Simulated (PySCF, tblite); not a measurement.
# C₃H₁₀BF₂P: geometry, infrared bands and NMR shifts

Wanted: the infrared bands and NMR shifts of C₃H₁₀BF₂P (`C[B-](C)(C)[PH+](F)F`), by calculation.

Programs: tblite 0.8.0 and PySCF 2.14.0, with density-fitted response routines of our own. Each step states its level of theory. These are calculated values for one molecule in the gas phase, unless marked as measured. Atoms are numbered from 0 throughout.

### Step 1. The starting structure

17 atoms, charge 0, multiplicity 1; geometry from: force field or distance geometry start.

Bonds of the start (Å): C0–B1 1.59, B1–C2 1.56, B1–C3 1.59, B1–P4 1.91, P4–F5 1.67, P4–F6 1.67, C0–H7 1.12, C0–H8 1.11, C0–H9 1.11, C2–H10 1.10, C2–H11 1.12, C2–H12 1.13, C3–H13 1.11, C3–H14 1.09, C3–H15 1.12, P4–H16 1.41.

### Step 2. Optimising the geometry with GFN2-xTB

Job settings and geometry (Å):

```
{"job": {"kind": "relax", "xc": "GFN2-xTB", "basis": "xTB"}, "charge": 0, "multiplicity": 1}
C      0.347700    -1.135800    -1.127800
B     -0.093400    -0.021400    -0.090400
C     -0.922800     1.154300    -0.691900
C     -0.967900    -0.711600     1.046300
P      1.507800     0.668300     0.683300
F      2.521600    -0.636600     0.927800
F      2.211100     1.851200    -0.265300
H      0.038500    -2.114400    -0.690200
H      1.454000    -1.182700    -1.172000
H     -0.109500    -0.983300    -2.133100
H     -0.449000     1.647600    -1.557000
H     -1.050400     1.938900     0.096400
H     -1.981000     0.823300    -0.907900
H     -1.999900    -0.298900     1.023100
H     -1.057000    -1.791700     0.890900
H     -0.558000    -0.433300     2.046900
H      1.101200     1.238300     1.911000
```

Command:

```
$ OMP_NUM_THREADS=1 python probes_run.py task.json out
```

This one command runs all jobs of the session in turn.

**Question.** This job is followed by: GFN2-xTB harmonic vibrations, gas phase; GIAO PBE0/pcSseg-1 NMR shielding, non-relativistic, gas phase. What will the session give for the following? strongest single infrared mode (GFN2-xTB); zero-point energy (GFN2-xTB); 13C shifts against TMS (PBE0/pcSseg-1); 1H shifts against TMS (PBE0/pcSseg-1); 11B shifts against BF3·OEt2 (PBE0/pcSseg-1); 31P shifts against H3PO4 (PBE0/pcSseg-1); 19F shifts against CFCl3 (PBE0/pcSseg-1).

As calculated:

| quantity | value |
| --- | --- |
| strongest single infrared mode (GFN2-xTB) | 2188 cm⁻¹, 395 km/mol |
| zero-point energy (GFN2-xTB) | 81.0 kcal/mol |
| 13C shifts against TMS (PBE0/pcSseg-1) | 5.6 ppm |
| 1H shifts against TMS (PBE0/pcSseg-1) | 8.12, 0.16 ppm |
| 11B shifts against BF3·OEt2 (PBE0/pcSseg-1) | 0.3 ppm |
| 31P shifts against H3PO4 (PBE0/pcSseg-1) | 188.0 ppm |
| 19F shifts against CFCl3 (PBE0/pcSseg-1) | -132.4 ppm |

What this shows: Over 116 steps the energy fell by 1.785 eV; of the bonded pairs, B1–P4 changed most, 1.907 to 2.050 Å. No mode is imaginary among the 45: a minimum at this level. The strongest single mode, at 2188 cm⁻¹, moves mainly H16. GFN2-xTB is a fitted tight-binding method: band positions and strengths are rough. Its intensities can rank the bands wrongly.

Wall-clock with 17 atoms in the input: PBE0/pcSseg-1 NMR shielding in PySCF, 47 s, on one thread of Arm Neoverse N1. The hosts were shared with other jobs, which can slow a run.
